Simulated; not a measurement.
# Y2GeC2: one candidate structure, part 3 of 3

Aim: relax Y2GeC2 from this start, ThCr2Si2 type (I4/mmm, No. 139), and see where it ends.

DFT PBE, scalar-relativistic, plane waves, PAW. Earlier steps stand in the parts before.

## 4. The relaxation

input.yaml

```yaml
crystal:
  lattice:
    - [-2.4440685324, 2.4440685324, 3.760231896]
    - [2.4440685324, -2.4440685324, 3.760231896]
    - [2.4440685324, 2.4440685324, -3.760231896]
  atoms:
    - { symbol: "Y", position: [0.25, 0.75, 0.5] }
    - { symbol: "Y", position: [0.75, 0.25, 0.5] }
    - { symbol: Ge, position: [0.0, 0.0, 0.0] }
    - { symbol: C, position: [0.5853439002, 0.5853439002, 0.0] }
    - { symbol: C, position: [0.4146560998, 0.4146560998, 0.0] }
basis:
  ecutwfc: 420
kpoints:
  mp_grid: { grid: [12, 12, 12] }
hamiltonian:
  xc: pbe
scf:
  occupations: { method: gaussian, width: 0.1 }
output:
  forces: true
  stress: true
  eigenvalues: true
relax:
  adjacent_minimum: "off"
  f_tol: 0.01
  max_steps: 80
  cell: { stress_tol: 0.05 }
```

Command:

```bash
$ dft run input.yaml --threads 1 --pin off --max-ram 2560MiB --backend cpu --events-out ev --progress --plain --runs-dir out
```

What it wrote:

```text
Warning: RAYON_NUM_THREADS=1 ignored (pool sized by the plan → 1); use --threads N
Engine: dft, aarch64-unknown-linux-gnu
Pseudopotentials: kind: paw
Pseudopotential: Y, paw, valence charge 11, recommended cutoff 420 eV (normal), Y.paw
Pseudopotential: Ge, paw, valence charge 14, recommended cutoff 420 eV (normal), Ge.paw
Pseudopotential: C, paw, valence charge 4, recommended cutoff 420 eV (normal), C.paw
Functional definition: PBE
  parameter kappa = 0.804
  parameter beta = 0.06672455060314922
  exchange = pbe_x(kappa = kappa, mu = beta*pi^2/3)
  correlation = pbe_c(beta = beta)
Crystal: 5 atoms, lattice volume = 89.847 Å³
Basis set: ecut = 420 eV, 1769 PW (Γ), exchange–correlation on 72×72×72 points (8 copies of the dense FFT grid, shifted against one another)
Bands: 27, of which v1, the nominal top of the filled ones, is band 22 counted from 1 (21 counted from 0)
Symmetry: 16 space group operations
Space group: I4/mmm (ITA 139), of the structure as read, at distance tolerance 4.5e-5 Å
k-points: 163 of 1728
Non-local potential: Y, projectors of the file, l = 0: 3, l = 1: 2, l = 2: 2, l = 3: 1
Non-local potential: Ge, projectors of the file, l = 0: 2, l = 1: 2, l = 2: 3, l = 3: 1
Non-local potential: C, projectors of the file, l = 0: 2, l = 1: 2, l = 2: 1
PAW form: soft (Blöchl's): semilocal exchange-correlation on the pseudo side does not see the compensation charge
PAW one-centre angular grid: Y, 590 points (default); XC on 64 Gauss nodes
PAW one-centre angular grid: Ge, 590 points (default); XC on 64 Gauss nodes
PAW one-centre angular grid: C, 110 points (default); XC on 64 Gauss nodes
Initial density: superposition of atomic densities (neutral atoms: chi_scale 0, normalization atom), corrected by the library's trained network
Initial wavefunctions: pseudopotential atomic-orbital guess
Functional: x = pbe(κ = 0.804, μ = 0.2195149727645171), c = pbe(β = 0.06672455060314922)
SCF iter   1: F=—  HF=-12493.749621 eV  |F-HF|=—  |Δ(HF+E_count)|=         —  Δρ=7.47e-3  dr2=1.10e-1  ethr=1.77e-3  ⟨swp⟩=5.3  Hψ=17892  notcnv=0
preconditioner: auto → Kerker (q_TF=auto, 2.422 Å⁻¹)  [metal: Δε(μ)=0.022 eV  Ē_g=16.520 eV  σ=0.100 eV  W_gap=0.12  n_scr=14 (ndim 8)  ℏωp=24.8 eV  f_vac=0.000  D(μ)=1.21/eV (n_scr^D=8)]
SCF iter   2: F=—  HF=-12493.730901 eV  |F-HF|=—  |Δ(HF+E_count)|=   1.87e-2  Δρ=3.98e-3  dr2=3.17e-2  ethr=2.50e-4  ⟨swp⟩=1.0  Hψ=5708  notcnv=0
SCF iter   3: F=—  HF=-12493.724270 eV  |F-HF|=—  |Δ(HF+E_count)|=   6.63e-3  Δρ=1.05e-3  dr2=1.59e-3  ethr=7.20e-5  ⟨swp⟩=2.0  Hψ=5641  notcnv=0
SCF iter   4: F=—  HF=-12493.723876 eV  |F-HF|=—  |Δ(HF+E_count)|=   3.94e-4  Δρ=4.52e-4  dr2=3.06e-4  ethr=3.62e-6  ⟨swp⟩=2.0  Hψ=7615  notcnv=0
SCF iter   5: F=—  HF=-12493.723768 eV  |F-HF|=—  |Δ(HF+E_count)|=   1.08e-4  Δρ=1.82e-4  dr2=4.81e-5  ethr=6.96e-7  ⟨swp⟩=2.0  Hψ=7602  notcnv=0
SCF iter   6: F=—  HF=-12493.723768 eV  |F-HF|=—  |Δ(HF+E_count)|=   3.13e-7  Δρ=4.25e-5  dr2=1.60e-6  ethr=1.09e-7  ⟨swp⟩=3.0  Hψ=7520  notcnv=0  defer=3
SCF iter   7: F=-12493.723769 eV  HF=-12493.723769 eV  |F-HF|=1.57e-8  |Δ(HF+E_count)|=   4.42e-7  Δρ=8.62e-6  dr2=5.98e-8  ethr=2.27e-10  ⟨swp⟩=5.0  Hψ=19180  notcnv=0
SCF 1 converged in 7 iterations: F = -12493.723769 eV  dr2 = 5.98e-8
relax step   1: F+E_penalty+E_count = -12493.72376860 eV  Δ(F+E_penalty+E_count) = +0.000e0 eV  max|allowed force component| = 7.251e-2 eV/Å  Δτ_max = 0.0000 Å  P = -0.010 GPa  Ω = 89.847 Å³  (7 SCF iters, dr2 threshold 1.00e-7 eV, accepted)
Crystal: 5 atoms, lattice volume = 89.689 Å³
Initial density: handed on by an earlier stage of this run
Initial wavefunctions: those handed on with the density
iter 1 solved again at ethr=2.92e-6 eV; its pass at ethr=3.10e-3 eV (dr2=1.29e-3 eV) is discarded
SCF iter   1: F=—  HF=-12493.724088 eV  |F-HF|=—  |Δ(HF+E_count)|=         —  Δρ=1.20e-3  dr2=1.31e-3  ethr=2.92e-6  ⟨swp⟩=2.6  Hψ=25956  notcnv=0
preconditioner: auto → Kerker (q_TF=auto, 2.423 Å⁻¹)  [metal: Δε(μ)=0.010 eV  Ē_g=16.452 eV  σ=0.100 eV  W_gap=0.05  n_scr=14 (ndim 8)  ℏωp=24.8 eV  f_vac=0.000  D(μ)=1.67/eV (n_scr^D=14)]
SCF iter   2: F=—  HF=-12493.723885 eV  |F-HF|=—  |Δ(HF+E_count)|=   2.03e-4  Δρ=6.46e-4  dr2=3.81e-4  ethr=2.92e-6  ⟨swp⟩=1.8  Hψ=4602  notcnv=0
SCF iter   3: F=—  HF=-12493.723804 eV  |F-HF|=—  |Δ(HF+E_count)|=   8.05e-5  Δρ=1.15e-4  dr2=1.59e-5  ethr=8.66e-7  ⟨swp⟩=2.0  Hψ=5672  notcnv=0
SCF iter   4: F=—  HF=-12493.723807 eV  |F-HF|=—  |Δ(HF+E_count)|=   2.43e-6  Δρ=3.74e-5  dr2=1.30e-6  ethr=3.62e-8  ⟨swp⟩=2.0  Hψ=7670  notcnv=0
SCF iter   5: F=-12493.723806 eV  HF=-12493.723806 eV  |F-HF|=5.11e-8  |Δ(HF+E_count)|=   8.67e-7  Δρ=1.90e-5  dr2=2.87e-7  ethr=7.47e-10  ⟨swp⟩=6.6  Hψ=19100  notcnv=0
SCF 2 converged in 5 iterations: F = -12493.723806 eV  dr2 = 2.87e-7
relax step   2: F+E_penalty+E_count = -12493.72380572 eV  Δ(F+E_penalty+E_count) = -3.712e-5 eV  max|allowed force component| = 1.135e-1 eV/Å  Δτ_max = 0.0061 Å  P = +0.076 GPa  Ω = 89.689 Å³  energy of the carried Pulay correction = +1.159e-4 eV  (5 SCF iters, dr2 threshold 3.29e-7 eV, rejected (line search))
Crystal: 5 atoms, lattice volume = 89.721 Å³
iter 1 solved again at ethr=6.57e-7 eV; its pass at ethr=3.10e-3 eV (dr2=2.89e-4 eV) is discarded
SCF iter   1: F=—  HF=-12493.724745 eV  |F-HF|=—  |Δ(HF+E_count)|=         —  Δρ=5.98e-4  dr2=2.96e-4  ethr=6.57e-7  ⟨swp⟩=3.0  Hψ=25134  notcnv=0
preconditioner: auto → Kerker (q_TF=auto, 2.423 Å⁻¹)  [metal: Δε(μ)=0.020 eV  Ē_g=16.450 eV  σ=0.100 eV  W_gap=0.11  n_scr=14 (ndim 8)  ℏωp=24.8 eV  f_vac=0.000  D(μ)=1.54/eV (n_scr^D=10)]
SCF iter   2: F=—  HF=-12493.724699 eV  |F-HF|=—  |Δ(HF+E_count)|=   4.55e-5  Δρ=3.35e-4  dr2=9.83e-5  ethr=6.57e-7  ⟨swp⟩=1.4  Hψ=4484  notcnv=0
SCF iter   3: F=—  HF=-12493.724683 eV  |F-HF|=—  |Δ(HF+E_count)|=   1.64e-5  Δρ=4.36e-5  dr2=2.51e-6  ethr=2.23e-7  ⟨swp⟩=2.0  Hψ=5723  notcnv=0
SCF iter   4: F=—  HF=-12493.724683 eV  |F-HF|=—  |Δ(HF+E_count)|=   9.35e-9  Δρ=1.65e-5  dr2=2.57e-7  ethr=5.71e-9  ⟨swp⟩=2.0  Hψ=7673  notcnv=0
SCF iter   5: F=—  HF=-12493.724683 eV  |F-HF|=—  |Δ(HF+E_count)|=   9.63e-8  Δρ=8.54e-6  dr2=5.71e-8  ethr=5.85e-10  ⟨swp⟩=2.0  Hψ=7639  notcnv=0
SCF iter   6: F=—  HF=-12493.724683 eV  |F-HF|=—  |Δ(HF+E_count)|=   5.84e-9  Δρ=2.28e-6  dr2=5.29e-9  ethr=1.30e-10  ⟨swp⟩=2.0  Hψ=7260  notcnv=0
SCF iter   7: F=—  HF=-12493.724683 eV  |F-HF|=—  |Δ(HF+E_count)|=  8.91e-10  Δρ=4.69e-7  dr2=2.56e-10  ethr=1.20e-11  ⟨swp⟩=2.1  Hψ=5830  notcnv=0
SCF iter   8: F=-12493.724683 eV  HF=-12493.724683 eV  |F-HF|=1.82e-12  |Δ(HF+E_count)|=  3.64e-11  Δρ=8.29e-8  dr2=6.69e-12  ethr=1.00e-12  ⟨swp⟩=5.0  Hψ=15534  notcnv=0
the search or the solves at the SCF's close seem to have found levels that the self-consistency loop had missed (the run counts 1). By its estimate they hold under 1e-12 electrons; where the run keeps them, the occupations were computed again with them
SCF 3 converged in 8 iterations: F = -12493.724683 eV  dr2 = 6.69e-12
relax step   3: F+E_penalty+E_count = -12493.72468275 eV  Δ(F+E_penalty+E_count) = -9.141e-4 eV  max|allowed force component| = 1.164e-2 eV/Å  Δτ_max = 0.0036 Å  P = +0.015 GPa  Ω = 89.721 Å³  energy of the carried Pulay correction = +9.200e-5 eV  (8 SCF iters, accepted)
Crystal: 5 atoms, lattice volume = 89.735 Å³
iter 1 solved again at ethr=1.15e-8 eV; its pass at ethr=3.10e-3 eV (dr2=5.06e-6 eV) is discarded
SCF iter   1: F=—  HF=-12493.724672 eV  |F-HF|=—  |Δ(HF+E_count)|=         —  Δρ=6.99e-5  dr2=4.87e-6  ethr=1.15e-8  ⟨swp⟩=2.0  Hψ=23115  notcnv=0
preconditioner: auto → Kerker (q_TF=auto, 2.423 Å⁻¹)  [metal: Δε(μ)=0.019 eV  Ē_g=16.448 eV  σ=0.100 eV  W_gap=0.10  n_scr=14 (ndim 8)  ℏωp=24.8 eV  f_vac=0.000  D(μ)=1.55/eV (n_scr^D=10)]
SCF iter   2: F=—  HF=-12493.724677 eV  |F-HF|=—  |Δ(HF+E_count)|=   4.83e-6  Δρ=3.10e-5  dr2=8.25e-7  ethr=1.11e-8  ⟨swp⟩=2.0  Hψ=5770  notcnv=0
SCF iter   3: F=—  HF=-12493.724677 eV  |F-HF|=—  |Δ(HF+E_count)|=   2.09e-7  Δρ=6.98e-6  dr2=5.36e-8  ethr=1.88e-9  ⟨swp⟩=2.0  Hψ=5826  notcnv=0
SCF iter   4: F=-12493.724677 eV  HF=-12493.724677 eV  |F-HF|=8.04e-10  |Δ(HF+E_count)|=   1.32e-8  Δρ=1.14e-6  dr2=1.92e-9  ethr=1.93e-11  ⟨swp⟩=5.0  Hψ=14884  notcnv=0
SCF 4 converged in 4 iterations: F = -12493.724677 eV  dr2 = 1.92e-9
relax step   4: F+E_penalty+E_count = -12493.72467676 eV  Δ(F+E_penalty+E_count) = +5.992e-6 eV  max|allowed force component| = 3.182e-3 eV/Å  Δτ_max = 0.0003 Å  P = -0.010 GPa  Ω = 89.735 Å³  energy of the carried Pulay correction = +8.220e-5 eV  (4 SCF iters, dr2 threshold 8.48e-9 eV, accepted)
Initial wavefunctions: pseudopotential atomic-orbital guess (no wavefunctions were taken with the density)
iter 1 solved again at ethr=3.28e-8 eV; its pass at ethr=3.10e-3 eV (dr2=1.44e-5 eV) is discarded
SCF iter   1: F=—  HF=-12493.724516 eV  |F-HF|=—  |Δ(HF+E_count)|=         —  Δρ=1.35e-4  dr2=3.44e-7  ethr=3.28e-8  ⟨swp⟩=3.5  Hψ=31521  notcnv=0
preconditioner: auto → Kerker (q_TF=auto, 2.423 Å⁻¹)  [metal: Δε(μ)=0.019 eV  Ē_g=16.448 eV  σ=0.100 eV  W_gap=0.11  n_scr=14 (ndim 8)  ℏωp=24.8 eV  f_vac=0.000  D(μ)=1.55/eV (n_scr^D=10)]
SCF iter   2: F=—  HF=-12493.724598 eV  |F-HF|=—  |Δ(HF+E_count)|=   8.21e-5  Δρ=6.84e-5  dr2=8.94e-8  ethr=7.83e-10  ⟨swp⟩=1.5  Hψ=4549  notcnv=0
SCF iter   3: F=—  HF=-12493.724624 eV  |F-HF|=—  |Δ(HF+E_count)|=   2.62e-5  Δρ=6.94e-7  dr2=3.99e-10  ethr=2.03e-10  ⟨swp⟩=2.1  Hψ=5307  notcnv=0
SCF iter   4: F=—  HF=-12493.724624 eV  |F-HF|=—  |Δ(HF+E_count)|=  7.82e-11  Δρ=3.27e-7  dr2=1.16e-10  ethr=1.00e-12  ⟨swp⟩=6.0  Hψ=18503  notcnv=0
SCF iter   5: F=-12493.724624 eV  HF=-12493.724624 eV  |F-HF|=1.46e-11  |Δ(HF+E_count)|=  4.00e-11  Δρ=1.21e-7  dr2=2.34e-11  ethr=1.00e-12  ⟨swp⟩=4.0  Hψ=13586  notcnv=0
SCF 5 converged in 5 iterations: F = -12493.724624 eV  dr2 = 2.34e-11
relax step   5: F+E_penalty+E_count = -12493.72462414 eV  Δ(F+E_penalty+E_count) = +5.262e-5 eV  max|allowed force component| = 2.867e-3 eV/Å  Δτ_max = 0.0000 Å  P = -0.012 GPa  Ω = 89.735 Å³  stress off target by 2.72e-2 GPa  SCF on the basis re-selected at this cell (its energy is not comparable with the rows above)  (5 SCF iters)
basis re-selected at this cell: Δ(F+E_penalty+E_count) = +5.262e-5 eV, ΔP = -0.001 GPa vs the last step (what re-selecting the basis moved, of the pressure what is left beyond the Pulay correction that the steps carried, after the strain that the cell walked since its last selection, with what the two solves' SCF thresholds leave and, on support functions, any second-order correction that the steps lacked; it is no measure of the basis error at this ecutwfc). This SCF's stress stands 2.72e-2 GPa from its target on what of the cell is left free (relax.cell.stress_tol is 5.00e-2 GPa) and its largest allowed force component is 2.87e-3 eV/Å (relax.f_tol is 1.00e-2 eV/Å): within both
SCF converged after 5 iterations
Free energy (F): -12493.724624 eV
Harris-Foulkes:  -12493.724624 eV  (|F-HF|=1.46e-11)
Internal energy: -12493.716867 eV  (E = F + TS)
E sigma→0 (E₀):  -12493.720746 eV
Entropy (-TS):   -0.007757 eV (-1.551 meV/atom)
Fermi energy:    10.675749 eV
--- Per-component energies (eV) ---
  E_band       = -293.512153
  E_kinetic    = 895.152599
  E_local      = -3588.654254  (includes V_loc(G=0)·N_el)
  E_nonlocal   = 572.940354
  E_hartree    = 1419.217432
  E_xc         = -518.211874
  E_vxc        = -581.558029  (∫ρ·V_xc dr)
  E_paw        = -7867.019468  (= ΣΔE_a)
  E_vpaw       = -429.828053  (= ΣTr[D̂ρ^β])
  E_aug_tail   = 0.000323  (compensation charges beyond the density's cutoff)
  E_ewald      = -3407.141980
  E_smearing   = -0.007757  (= −TS)
  E_closure    = -0.000000  (closes the sum)
  Σ components = -12493.724624   (vs F -12493.724624, Δ=0.00e0)
--- Forces (eV/Å), atoms counted from 1 ---
  atom   1  Y      0.00000000    -0.00000000     0.00000000
  atom   2  Y      0.00000000     0.00000000     0.00000000
  atom   3  Ge     0.00000000     0.00000000     0.00000000
  atom   4  C     -0.00000000     0.00000000    -0.00286738
  atom   5  C     -0.00000000     0.00000000     0.00286738
  max |Σ_I F_I| component: 3.47e-17 eV/Å
--- Stress (GPa, compression-positive) ---
       -0.004014       0.000000       0.000000
        0.000000      -0.004014      -0.000000
        0.000000      -0.000000      -0.027175
  P = ⅓ Tr σ = -0.0117 GPa (-0.117 kbar)
--- Band table (eV; the first three rows and the last of 163) ---
  k-point 0: bands = ["-32.0718", "-31.9907", "-12.6421", "-12.6421", "-12.5864", "-12.5747", "-12.5137", "-12.1677", "-12.1677", "-12.0247", "-11.9858", "-11.8848", "-11.8848", "-3.7452", "2.5438", "3.8386", "6.0418", "6.0418", "7.1644", "10.2742", "10.2913", "10.5148", "10.5148", "11.5320", "12.3154", "12.3154", "14.7447"]
  k-point 1: bands = ["-32.0695", "-31.9930", "-12.6406", "-12.6357", "-12.5865", "-12.5730", "-12.5140", "-12.1768", "-12.1479", "-12.0322", "-11.9803", "-11.9179", "-11.8804", "-3.7287", "2.5351", "3.8791", "6.0766", "6.1465", "7.2347", "9.7003", "10.2187", "10.4789", "10.7184", "11.9495", "12.1093", "12.3126", "14.5764"]
  k-point 2: bands = ["-32.0630", "-31.9991", "-12.6360", "-12.6206", "-12.5871", "-12.5679", "-12.5148", "-12.2016", "-12.0906", "-12.0526", "-12.0067", "-11.9658", "-11.8685", "-3.6860", "2.5382", "3.9904", "6.1700", "6.4032", "7.3152", "9.0249", "10.0853", "10.3895", "10.9545", "11.5087", "12.2587", "12.6435", "14.3929"]
  k-point 162: bands = ["-32.0585", "-32.0028", "-12.5988", "-12.5988", "-12.5912", "-12.5267", "-12.5134", "-12.2638", "-12.2638", "-12.2212", "-11.8900", "-11.8472", "-11.8472", "-3.5570", "3.0077", "3.2158", "6.5861", "6.5861", "7.0446", "10.5175", "10.5175", "10.7519", "10.8465", "10.9296", "11.4061", "11.4061", "15.0921"]
--- Relaxed structure (4 steps of the walk, 3 accepted, 1 SCFs on fresh bases) ---
  F+E_penalty+E_count = -12493.72462414 eV   max|allowed force component| = 2.867e-3 eV/Å   (the final SCF, on the basis selected at the relaxed cell)
  cell:  # Å, volume = 89.7347 Å³
    - [-2.4481013855657374, 2.4481013855657374, 3.7431881387105213]
    - [2.4481013855657374, -2.4481013855657374, 3.7431881387105213]
    - [2.4481013855657374, 2.4481013855657374, -3.7431881387105213]
  atoms:
    - { symbol: Y, position: [0.25, 0.75, 0.5] }
    - { symbol: Y, position: [0.75, 0.25, 0.5] }
    - { symbol: Ge, position: [-4.4691748111072693e-20, -4.4691748111072663e-20, -2.819568269427214e-35] }
    - { symbol: C, position: [0.5858622537742335, 0.5858622537742335, -7.529040289705551e-35] }
    - { symbol: C, position: [0.41413774622576643, 0.41413774622576643, -8.387204161198201e-35] }
```

Wall time 2 min (1 thread of Arm Neoverse V1, shared host); peak memory 0.6 GiB.

Relaxation path:

| step | energy from step 1 (eV/cell) | largest force component (eV/Å) | pressure (GPa) | volume (Å³) |
| --- | --- | --- | --- | --- |
| 1 | 0.0000 | 0.0725 | -0.01 | 89.85 |
| 2 | 0.0000 | 0.1135 | 0.08 | 89.69 |
| 3 | -0.0009 | 0.0116 | 0.02 | 89.72 |
| 4 | -0.0009 | 0.0032 | -0.01 | 89.73 |
| 5 | -0.0009 | 0.0029 | -0.01 | 89.73 |

Step 1 is the start. Step 5 repeats the geometry before it on a plane-wave basis chosen anew for that cell, so its energy need not be comparable with the rows above. Step 2 was tried and not accepted.

Lengths and angles in the start's conventional setting:

|  | before | after | change |
| --- | --- | --- | --- |
| a (Å) | 4.888 | 4.896 | +0.2 % |
| b (Å) | 4.888 | 4.896 | +0.2 % |
| c (Å) | 7.520 | 7.486 | -0.5 % |
| volume (Å³/atom) | 17.97 | 17.95 | -0.1 % |
| shortest distance (Å) | 1.284 | 1.286 | +0.2 % |
| space group (0.01 Å) | I4/mmm | I4/mmm | same |

The run keeps the 16 symmetry operations of the start, so it could not have lowered the symmetry.

## 5. Results

This closing draws on all 3 parts. Changes of volume or cell count from the first structure of part 1.

Formation energies count from the elements, computed with the same settings in runs not shown here.

| quantity | value |
| --- | --- |
| cell (conventional) | a = 4.896 Å, b = 4.896 Å, c = 7.486 Å, α = 90.00°, β = 90.00°, γ = 90.00° |
| space group | I4/mmm (No. 139) |
| volume | 17.95 Å³/atom |
| gap on the mesh | none (metal) |
| formation energy from the elements | +0.098 eV/atom |

The space group stayed I4/mmm, and from the first guess the volume went from 16.91 to 17.95 Å³/atom. The formation energy of +0.10 eV/atom is positive, so the elements lie lower than this structure; another structure of the compound can lie lower.
